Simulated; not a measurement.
# ScHgF4: from a guess to a relaxed structure, part 2 of 3

The task: take a trial cell of ScHgF4 to zero force and stress.

DFT PBE, scalar-relativistic, plane waves, PAW. Earlier steps stand in the parts before.

### Step 4. Spin check on a coarse mesh

The input, input.yaml:

```yaml
crystal:
  lattice:
    - [4.1308632962, 0.0, 0.0]
    - [0.0, 4.1308632962, 0.0]
    - [0.0, 0.0, 7.5130948151]
  atoms:
    - { symbol: Sc, position: [0.5, 0.5, 0.5], spin: 1.0 }
    - { symbol: Hg, position: [0.0, 0.0, 0.0] }
    - { symbol: F, position: [0.0, 0.0, 0.6604658749] }
    - { symbol: F, position: [0.5, 0.0, 0.0] }
    - { symbol: F, position: [0.0, 0.5, 0.0] }
    - { symbol: F, position: [0.0, 0.0, 0.3395341251] }
basis:
  ecutwfc: 420
kpoints:
  mp_grid: { grid: [4, 4, 2] }
hamiltonian:
  xc: pbe
scf:
  occupations: { method: gaussian, width: 0.1 }
  lower_state_search: "off"
output:
  forces: true
  stress: true
  eigenvalues: true
  populations: true
magnetization:
  spin_polarized: true
```

Launch:

```console
> dft run input.yaml --threads 1 --pin off --max-ram 2048MiB --backend cpu --events-out ev --progress --plain --runs-dir out
```

Log, shortened:

```text
[...]
SCF converged after 18 iterations
Magnetization: 1.1076 μB (30.0538 up, 28.9462 down)
Absolute magnetization: 1.1309 μB (∫|ρ↑−ρ↓|, with the PAW one-centre terms)
Spin contamination: 0.0102 ħ² per cell (⟨S²⟩ above its minimum at these occupations)
[...]
        0.000000       0.307644      -0.000000
        0.000000      -0.000000       0.175637
  P = ⅓ Tr σ = 0.2636 GPa (2.636 kbar)
--- Band table (eV; the first three rows and the last of 24) ---
[...]
--- Löwdin populations: 6 sites ---
  site symbol       q [e]    m [muB]
     0     Sc      9.6229     1.1101
     1     Hg     18.4742    -0.0003
     2      F      7.6662    -0.0051
     3      F      7.6526    -0.0002
     4      F      7.6526    -0.0002
     5      F      7.6662    -0.0051
  spilling = 0.004498 (of n_electrons = 59.000000)
```

Wall time 11 s (1 thread of Arm Neoverse V2, shared host); peak memory 0.42 GiB.

By site:

```
atom  moment in the atom's sphere (μB)  Löwdin electrons
 Sc1                              0.93              9.62
 Hg2                              0.00             18.47
  F3                              0.00              7.67
  F4                              0.00              7.65
  F5                              0.00              7.65
  F6                              0.00              7.67
```

The Löwdin counts miss 0.27 of the 59 electrons, which the atomic orbitals do not span, so they are no charges.

The same cell is solved with trial moments on Sc. The largest site moment that stays is 0.93 μB and the cell's total 1.11 μB. The workflow keeps spin only above 0.25 μB on a site, so spin is kept from here on.

### Step 5. Relaxation on the finer mesh

The end of the coarse run is made exact in the group found at a tolerance of 0.06 Å and reduced to its primitive cell.

input.yaml: that of step 4 with these lines changed.

```diff
@@ -6,3 +6,3 @@
   atoms:
-    - { symbol: Sc, position: [0.5, 0.5, 0.5], spin: 1.0 }
+    - { symbol: Sc, position: [0.5, 0.5, 0.5], spin: 1.02 }
     - { symbol: Hg, position: [0.0, 0.0, 0.0] }
@@ -15,3 +15,3 @@
 kpoints:
-  mp_grid: { grid: [4, 4, 2] }
+  mp_grid: { grid: [10, 10, 6] }
 hamiltonian:
@@ -20,3 +20,2 @@
   occupations: { method: gaussian, width: 0.1 }
-  lower_state_search: "off"
 output:
@@ -26,3 +25,12 @@
   populations: true
+  write_density: true
+  write_potential: true
+  elf: true
+  volumetric_format: npy
 magnetization:
   spin_polarized: true
+relax:
+  adjacent_minimum: "off"
+  f_tol: 0.01
+  max_steps: 80
+  cell: { stress_tol: 0.05 }
```

Launch:

```console
> dft run input.yaml --threads 1 --pin off --max-ram 2048MiB --backend cpu --events-out ev --progress --plain --runs-dir out
```

Log:

```text
Warning: where an SCF of this run starts from atoms to list the orders of its open shells, Sc (site 0, from 0) starts with 1.00 μB on its 3d shell, in the place of the 1.02 μB that the deck gives it: its open shells can hold no more by Hund's first rule. To start from spheres of the given moment, type scf.initial_density.shell_occupations: []
Warning: RAYON_NUM_THREADS=1 ignored (pool sized by the plan → 1); use --threads N
Engine: dft, aarch64-unknown-linux-gnu
Pseudopotentials: kind: paw
Pseudopotential: Sc, paw, valence charge 11, recommended cutoff 420 eV (normal), Sc.paw
Pseudopotential: Hg, paw, valence charge 20, recommended cutoff 420 eV (normal), Hg.paw
Pseudopotential: F, paw, valence charge 7, recommended cutoff 420 eV (normal), F.paw
Functional definition: PBE
  parameter kappa = 0.804
  parameter beta = 0.06672455060314922
  exchange = pbe_x(kappa = kappa, mu = beta*pi^2/3)
  correlation = pbe_c(beta = beta)
Crystal: 6 atoms, lattice volume = 128.204 Å³
Basis set: ecut = 420 eV, 2489 PW (Γ), exchange–correlation on 60×60×108 points (8 copies of the dense FFT grid, shifted against one another)
Bands: 37, of which v1, the nominal top of the filled ones, is band 30 counted from 1 (29 counted from 0)
Symmetry: 16 space group operations
Space group: P4/mmm (ITA 123), of the structure as read, at distance tolerance 5.0e-5 Å
Magnetic group: BNS 123.339 (UNI 999), of the structure as read, at distance tolerance 5.0e-5 Å
k-points: 84 of 600
Non-local potential: Sc, projectors of the file, l = 0: 3, l = 1: 2, l = 2: 3, l = 3: 1
Non-local potential: Hg, projectors of the file, l = 0: 3, l = 1: 2, l = 2: 2, l = 3: 1
Non-local potential: F, projectors of the file, l = 0: 2, l = 1: 2, l = 2: 1
PAW form: soft (Blöchl's): semilocal exchange-correlation on the pseudo side does not see the compensation charge
PAW one-centre angular grid: Sc, 590 points (default); XC on 64 Gauss nodes
PAW one-centre angular grid: Hg, 590 points (default); XC on 64 Gauss nodes
PAW one-centre angular grid: F, 110 points (default); XC on 64 Gauss nodes
Initial density: superposition of atomic densities (chi_scale 0.1, normalization cell, long waves kept (reshape's long-wave potential 0.18 eV rms))
Starting moments: Σ|m| = 1.02 μB on 1 of 6 sites
Initial wavefunctions: pseudopotential atomic-orbital guess
Functional: x = pbe(κ = 0.804, μ = 0.2195149727645171), c = pbe(β = 0.06672455060314922)
SCF iter   1: F=—  HF=-19186.238511 eV  |F-HF|=—  |Δ(HF+E_count)|=         —  Δρ=1.04e-1 (↑1.04e-1 ↓9.30e-2)  dr2=5.23e1  dr2_m=2.31e-1  M=1.308 μB ∫|m|=1.389 μB  β_m=0.30  ethr=3.10e-3  ⟨swp⟩=6.1  Hψ=23853  notcnv=0
Mixer restart at iter 1: flushing history
preconditioner: auto → none  [metal: Δε(μ)=0.003 eV  Ē_g=8.738 eV  σ=0.100 eV  W_gap=0.02  n_scr=36 (ndim 8)  ℏωp=21.5 eV  f_vac=0.164  D(μ)=10.57/eV (n_scr^D=132)  sad-step TF]
SCF iter   2: F=—  HF=-19180.670872 eV  |F-HF|=—  |Δ(HF+E_count)|=    5.57e0  Δρ=3.51e-2 (↑3.51e-2 ↓3.06e-2)  dr2=5.42e0  dr2_m=5.99e-2  M=1.202 μB ∫|m|=1.233 μB  β_m=0.32  ethr=3.10e-3  ⟨swp⟩=3.5  Hψ=14677  notcnv=0  defer=111
SCF iter   3: F=—  HF=-19179.191000 eV  |F-HF|=—  |Δ(HF+E_count)|=    1.48e0  Δρ=1.67e-2 (↑1.67e-2 ↓1.43e-2)  dr2=1.04e0  dr2_m=1.75e-2  M=1.168 μB ∫|m|=1.220 μB  β_m=0.35  ethr=3.10e-3  ⟨swp⟩=2.7  Hψ=13610  notcnv=0  defer=169
SCF iter   4: F=—  HF=-19179.091163 eV  |F-HF|=—  |Δ(HF+E_count)|=   9.98e-2  Δρ=9.44e-3 (↑9.44e-3 ↓7.33e-3)  dr2=2.61e-1  dr2_m=9.38e-3  M=1.261 μB ∫|m|=1.276 μB  β_m=0.39  ethr=1.77e-3  ⟨swp⟩=2.1  Hψ=11220  notcnv=0  defer=246
SCF iter   5: F=—  HF=-19179.129614 eV  |F-HF|=—  |Δ(HF+E_count)|=         —  Δρ=9.29e-3 (↑9.29e-3 ↓5.28e-3)  dr2=3.58e-1  dr2_m=1.87e-2  M=1.062 μB ∫|m|=1.081 μB  β_m=0.39  ethr=4.43e-4  ⟨swp⟩=2.2  Hψ=9081  notcnv=0  defer=259
Mixer restart at iter 5: flushing history
SCF iter   6: F=—  HF=-19179.246995 eV  |F-HF|=—  |Δ(HF+E_count)|=   1.17e-1  Δρ=1.34e-2 (↑1.34e-2 ↓9.01e-3)  dr2=1.04e0  dr2_m=2.46e-2  M=1.397 μB ∫|m|=1.409 μB  β_m=0.24  ethr=4.43e-4  ⟨swp⟩=2.2  Hψ=11960  notcnv=0  defer=284  recentre
SCF iter   7: F=—  HF=-19179.146698 eV  |F-HF|=—  |Δ(HF+E_count)|=   1.00e-1  Δρ=3.46e-3 (↑3.46e-3 ↓2.18e-3)  dr2=2.56e-2  dr2_m=3.05e-3  M=1.156 μB ∫|m|=1.173 μB  β_m=0.41  ethr=4.43e-4  ⟨swp⟩=2.5  Hψ=11269  notcnv=0  defer=268
SCF iter   8: F=—  HF=-19179.170194 eV  |F-HF|=—  |Δ(HF+E_count)|=   2.35e-2  Δρ=9.98e-4 (↑9.98e-4 ↓6.10e-4)  dr2=3.81e-3  dr2_m=2.88e-4  M=1.166 μB ∫|m|=1.182 μB  β_m=0.49  ethr=4.35e-5  ⟨swp⟩=2.0  Hψ=12088  notcnv=0  defer=278
SCF iter   9: F=—  HF=-19179.170798 eV  |F-HF|=—  |Δ(HF+E_count)|=   6.04e-4  Δρ=6.08e-4 (↑6.08e-4 ↓4.39e-4)  dr2=1.40e-3  dr2_m=8.04e-5  M=1.168 μB ∫|m|=1.184 μB  β_m=0.51  ethr=6.46e-6  ⟨swp⟩=2.4  Hψ=8371  notcnv=0  defer=280
SCF iter  10: F=—  HF=-19179.170634 eV  |F-HF|=—  |Δ(HF+E_count)|=   1.64e-4  Δρ=3.95e-4 (↑3.95e-4 ↓1.98e-4)  dr2=4.56e-4  dr2_m=3.78e-5  M=1.170 μB ∫|m|=1.185 μB  β_m=0.53  ethr=2.37e-6  ⟨swp⟩=2.0  Hψ=7841  notcnv=0  defer=280
SCF iter  11: F=—  HF=-19179.170641 eV  |F-HF|=—  |Δ(HF+E_count)|=   6.73e-6  Δρ=1.76e-4 (↑1.76e-4 ↓6.97e-5)  dr2=6.63e-5  dr2_m=9.86e-6  M=1.173 μB ∫|m|=1.188 μB  β_m=0.54  ethr=7.72e-7  ⟨swp⟩=2.0  Hψ=10087  notcnv=0  defer=280
SCF iter  12: F=—  HF=-19179.170622 eV  |F-HF|=—  |Δ(HF+E_count)|=   1.82e-5  Δρ=1.48e-4 (↑1.48e-4 ↓8.29e-5)  dr2=5.44e-5  dr2_m=5.96e-6  M=1.173 μB ∫|m|=1.188 μB  β_m=0.66  ethr=1.12e-7  ⟨swp⟩=2.0  Hψ=9858  notcnv=0  defer=280
SCF iter  13: F=—  HF=-19179.170642 eV  |F-HF|=—  |Δ(HF+E_count)|=   1.95e-5  Δρ=6.97e-5 (↑6.97e-5 ↓5.28e-5)  dr2=2.40e-5  dr2_m=9.12e-7  M=1.172 μB ∫|m|=1.187 μB  β_m=0.59  ethr=9.22e-8  ⟨swp⟩=2.0  Hψ=10483  notcnv=0  defer=280
SCF iter  14: F=—  HF=-19179.170638 eV  |F-HF|=—  |Δ(HF+E_count)|=   3.61e-6  Δρ=3.91e-5 (↑3.91e-5 ↓2.26e-5)  dr2=5.67e-6  dr2_m=3.48e-7  M=1.172 μB ∫|m|=1.187 μB  β_m=0.75  ethr=4.08e-8  ⟨swp⟩=2.0  Hψ=9723  notcnv=0  defer=280
SCF iter  15: F=—  HF=-19179.170638 eV  |F-HF|=—  |Δ(HF+E_count)|=   4.57e-7  Δρ=1.63e-5 (↑1.63e-5 ↓9.17e-6)  dr2=8.96e-7  dr2_m=6.35e-8  M=1.172 μB ∫|m|=1.187 μB  β_m=0.75  ethr=9.61e-9  ⟨swp⟩=1.5  Hψ=6326  notcnv=0  defer=280
SCF iter  16: F=—  HF=-19179.170638 eV  |F-HF|=—  |Δ(HF+E_count)|=   1.29e-7  Δρ=4.99e-6 (↑4.99e-6 ↓7.89e-7)  dr2=2.39e-8  dr2_m=7.63e-9  M=1.172 μB ∫|m|=1.187 μB  β_m=0.73  ethr=1.52e-9  ⟨swp⟩=2.0  Hψ=10119  notcnv=0  defer=280
SCF iter  17: F=-19179.170638 eV  HF=-19179.170638 eV  |F-HF|=9.46e-11  |Δ(HF+E_count)|=   3.75e-8  Δρ=5.35e-7 (↑5.35e-7 ↓2.85e-7)  dr2=5.61e-10  dr2_m=8.84e-11  M=1.172 μB ∫|m|=1.187 μB  ethr=4.06e-11  ⟨swp⟩=10.7  Hψ=37416  notcnv=0
SCF 1 converged in 17 iterations: F = -19179.170638 eV  dr2 = 5.61e-10
relax step   1: F+E_penalty+E_count = -19179.17063783 eV  Δ(F+E_penalty+E_count) = +0.000e0 eV  max|allowed force component| = 6.633e-2 eV/Å  Δτ_max = 0.0000 Å  P = -0.003 GPa  Ω = 128.204 Å³  (17 SCF iters, dr2 threshold 1.00e-7 eV, accepted)
[... 19 lines left out ...]
relax step   2: F+E_penalty+E_count = -19179.17014200 eV  Δ(F+E_penalty+E_count) = +4.958e-4 eV  max|allowed force component| = 7.166e-2 eV/Å  Δτ_max = 0.0147 Å  P = +0.003 GPa  Ω = 128.359 Å³  energy of the carried Pulay correction = -3.825e-4 eV  (10 SCF iters, dr2 threshold 2.75e-7 eV, rejected (line search))
[... 17 lines left out ...]
relax step   3: F+E_penalty+E_count = -19179.17095528 eV  Δ(F+E_penalty+E_count) = -3.175e-4 eV  max|allowed force component| = 1.420e-3 eV/Å  Δτ_max = 0.0071 Å  P = -0.001 GPa  Ω = 128.281 Å³  energy of the carried Pulay correction = -1.901e-4 eV  (13 SCF iters, accepted)
[... 10 lines left out ...]
relax step   4: F+E_penalty+E_count = -19179.17119843 eV  Δ(F+E_penalty+E_count) = -2.432e-4 eV  max|allowed force component| = 1.411e-3 eV/Å  Δτ_max = 0.0000 Å  P = +0.002 GPa  Ω = 128.281 Å³  stress off target by 3.30e-2 GPa  SCF on the basis re-selected at this cell (its energy is not comparable with the rows above)  (5 SCF iters)
basis re-selected at this cell: Δ(F+E_penalty+E_count) = -2.432e-4 eV, ΔP = +0.004 GPa vs the last step (what re-selecting the basis moved, of the pressure what is left beyond the Pulay correction that the steps carried, after the strain that the cell walked since its last selection, with what the two solves' SCF thresholds leave and, on support functions, any second-order correction that the steps lacked; it is no measure of the basis error at this ecutwfc). This SCF's stress stands 3.30e-2 GPa from its target on what of the cell is left free (relax.cell.stress_tol is 5.00e-2 GPa) and its largest allowed force component is 1.41e-3 eV/Å (relax.f_tol is 1.00e-2 eV/Å): within both
SCF converged after 5 iterations
Magnetization: 1.1731 μB (30.0865 up, 28.9135 down)
Absolute magnetization: 1.1879 μB (∫|ρ↑−ρ↓|, with the PAW one-centre terms)
Spin contamination: 0.0042 ħ² per cell (⟨S²⟩ above its minimum at these occupations)
Per-site moments (μB) at R_I (Å): [(0.9576115930891096, 1.3045763824785777), (0.00029722545226865967, 0.8518226979244914), (-0.001784460986837834, 1.0014304175970954), (0.0010946367638895872, 0.8518226979244914), (0.0010946367638896882, 0.8518226979244914), (-0.00178446098683778, 1.0014304175970954)]
Free energy (F): -19179.171198 eV
Harris-Foulkes:  -19179.171198 eV  (|F-HF|=4.88e-9)
Internal energy: -19179.149072 eV  (E = F + TS)
E sigma→0 (E₀):  -19179.160135 eV
Entropy (-TS):   -0.022127 eV (-3.688 meV/atom)
Fermi energy:    4.108220 eV
--- Per-component energies (eV) ---
  E_band       = -961.782567
  E_kinetic    = 1681.164989
  E_local      = -8319.276988  (includes V_loc(G=0)·N_el)
  E_nonlocal   = 457.398628
  E_hartree    = 3416.519506
  E_xc         = -638.633186
  E_vxc        = -793.219097  (∫ρ·V_xc dr)
  E_paw        = -11702.466239  (= ΣΔE_a)
  E_vpaw       = -820.898643  (= ΣTr[D̂ρ^β])
  E_aug_tail   = 0.009400  (compensation charges beyond the density's cutoff)
  E_ewald      = -4073.865182
  E_smearing   = -0.022127  (= −TS)
  E_closure    = 0.000000  (closes the sum)
  Σ components = -19179.171198   (vs F -19179.171198, Δ=0.00e0)
--- Forces (eV/Å), atoms counted from 1 ---
  atom   1  Sc     0.00000000     0.00000000     0.00000000
  atom   2  Hg     0.00000000     0.00000000     0.00000000
  atom   3  F     -0.00000000     0.00000000    -0.00141134
  atom   4  F      0.00000000    -0.00000000     0.00000000
  atom   5  F     -0.00000000    -0.00000000     0.00000000
  atom   6  F      0.00000000     0.00000000     0.00141134
  max |Σ_I F_I| component: 2.17e-19 eV/Å
--- Stress (GPa, compression-positive) ---
       -0.013042       0.000000      -0.000000
        0.000000      -0.013042       0.000000
       -0.000000       0.000000       0.033044
  P = ⅓ Tr σ = 0.0023 GPa (0.023 kbar)
--- Band table (eV; the first three rows and the last of 168) ---
  k-point 0 ↑: bands = ["-109.1880", "-57.7655", "-57.7655", "-57.6670", "-47.6028", "-26.2466", "-26.1756", "-26.1756", "-19.1785", "-18.8756", "-17.7612", "-17.4310", "-1.6061", "-1.6061", "-1.5839", "-1.3251", "-1.2671", "-1.2671", "-0.4479", "-0.2848", "0.3306", "0.4008", "0.4008", "0.6368", "0.6368", "0.6753", "1.0643", "1.0643", "1.6889", "3.5009", "3.5382", "4.0475", "4.9690", "4.9690", "5.0059", "6.0154", "7.7621"]
[... 3 lines left out ...]
--- Relaxed structure (3 steps of the walk, 2 accepted, 1 SCFs on fresh bases) ---
  F+E_penalty+E_count = -19179.17119843 eV   max|allowed force component| = 1.411e-3 eV/Å   (the final SCF, on the basis selected at the relaxed cell)
  cell:  # Å, volume = 128.2808 Å³
    - [4.130049444482383, 1.5777849291654987e-34, -3.1555698583309974e-34]
    - [1.5777849291654987e-34, 4.130049444482383, -3.944462322913747e-35]
    - [-7.174074110344454e-34, -7.174074110344453e-35, 7.520576631645755]
  atoms:
    - { symbol: Sc, position: [0.5, 0.5, 0.5] }
    - { symbol: Hg, position: [6.014375473716721e-36, -3.557048086968982e-39, -3.217223493417518e-86] }
    - { symbol: F, position: [-6.982366826450556e-36, 7.114096173943308e-40, 0.661404518707392] }
    - { symbol: F, position: [0.5, -2.1342288521843287e-39, 2.6727647100921956e-51] }
    - { symbol: F, position: [6.202899022326073e-36, 0.5, 3.3409558876152446e-52] }
    - { symbol: F, position: [-3.0293837169210465e-35, 7.114096173956672e-40, 0.33859548129260797] }
--- Löwdin populations: 6 sites ---
  site symbol       q [e]    m [muB]
     0     Sc      9.6474     1.1644
     1     Hg     18.4559     0.0037
     2      F      7.6706    -0.0024
     3      F      7.6456     0.0006
     4      F      7.6456     0.0006
     5      F      7.6706    -0.0024
  spilling = 0.004481 (of n_electrons = 59.000000)
```

Wall time 4 min (1 thread of Arm Neoverse V2, shared host); peak memory 0.8 GiB.

The steps of the relaxation:

```
step  energy from step 1 (eV/cell)  largest force component (eV/Å)  pressure (GPa)  volume (Å³)
   1                        0.0000                          0.0663            0.00       128.20
   2                        0.0005                          0.0717            0.00       128.36
   3                       -0.0003                          0.0014            0.00       128.28
   4                       -0.0006                          0.0014            0.00       128.28
```

Step 1 is the start. Step 4 repeats the geometry before it on a plane-wave basis chosen anew for that cell, so its energy need not be comparable with the rows above. Step 2 was tried and not accepted.

|  | before | after | change |
| --- | --- | --- | --- |
| a (Å) | 4.131 | 4.130 | 0.0 % |
| b (Å) | 4.131 | 4.130 | 0.0 % |
| c (Å) | 7.513 | 7.521 | +0.1 % |
| volume (Å³/atom) | 21.37 | 21.38 | +0.1 % |
| shortest distance (Å) | 2.065 | 2.065 | 0.0 % |
| space group (0.01 Å) | P4/mmm | P4/mmm | same |

The run keeps the 16 symmetry operations of the start, so it could not have lowered the symmetry.

Site by site:

```
atom  moment in the atom's sphere (μB)  Löwdin electrons
 Sc1                              0.96              9.65
 Hg2                              0.00             18.46
  F3                              0.00              7.67
  F4                              0.00              7.65
  F5                              0.00              7.65
  F6                              0.00              7.67
```

The Löwdin counts miss 0.26 of the 59 electrons, which the atomic orbitals do not span, so they are no charges.

Density in a lattice plane of the grid's cell (edges 4.13 and 7.52 Å, at 0.000 of the third edge), which holds Hg and F.

Ten even steps from '0' (0.01 e/Å³) to '9' (17.25 e/Å³):
```
64200023200024
11000000000001
00000000000000
00000000000000
00000000000000
53000000000003
74100000000014
21000000000001
00000000000000
00000000000000
00000000000000
21000000000001
74100000000014
53000000000003
00000000000000
00000000000000
00000000000000
11000000000001
64200023200024
97300147410037
```
Columns run along the first of these edges and rows up along the second, over one cell in 14 and 20 even steps from the bottom left corner. Atoms in the plane (fractional): Hg at (0.00, 1.00), F at (1.00, 0.66), F at (0.50, 0.00), F at (1.00, 0.34).

ELF in the same plane.

Values, 12 rows by 6 columns:
```
0.51 0.37 0.35 0.82 0.35 0.37
0.14 0.10 0.04 0.25 0.04 0.10
0.77 0.51 0.04 0.01 0.04 0.51
0.46 0.77 0.19 0.02 0.19 0.77
0.81 0.63 0.10 0.09 0.10 0.63
0.02 0.03 0.06 0.21 0.06 0.03
0.81 0.63 0.10 0.09 0.10 0.63
0.46 0.77 0.19 0.02 0.19 0.77
0.77 0.51 0.04 0.01 0.04 0.51
0.14 0.10 0.04 0.25 0.04 0.10
0.51 0.37 0.35 0.82 0.35 0.37
0.76 0.46 0.61 0.45 0.61 0.46
```
Columns run along the first of these edges and rows up along the second, over one cell in 6 and 12 even steps from the bottom left corner. Atoms in the plane (fractional): Hg at (0.00, 1.00), F at (1.00, 0.66), F at (0.50, 0.00), F at (1.00, 0.34).

Both are smooth fields of the valence electrons: close to the nuclei they are not physical.

Spin density (up less down) in a lattice plane of the grid's cell (edges 4.13 and 7.52 Å, at 0.000 of the third edge), which holds Hg and F.

Values in e/Å³, 12 rows by 6 columns:
```
0.00 0.00 0.00 0.00 0.00 0.00
0.00 0.00 0.00 0.00 0.00 0.00
0.00 0.00 0.00 0.00 0.00 0.00
0.00 0.00 0.00 0.00 0.00 0.00
0.00 0.00 0.00 0.01 0.00 0.00
0.00 0.00 0.01 0.02 0.01 0.00
0.00 0.00 0.00 0.01 0.00 0.00
0.00 0.00 0.00 0.00 0.00 0.00
0.00 0.00 0.00 0.00 0.00 0.00
0.00 0.00 0.00 0.00 0.00 0.00
0.00 0.00 0.00 0.00 0.00 0.00
0.00 0.00 0.00 0.00 0.00 0.00
```
Columns run along the first of these edges and rows up along the second, over one cell in 6 and 12 even steps from the bottom left corner. Atoms in the plane (fractional): Hg at (0.00, 1.00), F at (1.00, 0.66), F at (0.50, 0.00), F at (1.00, 0.34).

Maxima of ELF outside the ion cores: 0.83 beside F, off the lines to its neighbours, 0.6 Å from F; 0.82 in the shell around F, 0.6 Å from F.

(Part 2 of 3 ends here.)
